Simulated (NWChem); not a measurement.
```tsv
	SMILES	formula	geometry optimised at
A	O1CO[SiH]1C#C	C3H4O2Si	PBE0/def2-SVP
B	CCB(OC)OC	C4H11BO2	PBE0/def2-SVP
C	CCC(C)C	C5H12	PBE0/def2-SVP
D	CCC(C)=O	C4H8O	PBE0/def2-SVP
```

**Question.** Rank by dipole moment, lowest first, as NWChem gives it at B3LYP/3-21G. Flexible species stand in one conformer each, which need not be the lowest.

**Answer.** C (0.05 D), A (1.61 D), B (2.29 D), D (2.56 D)
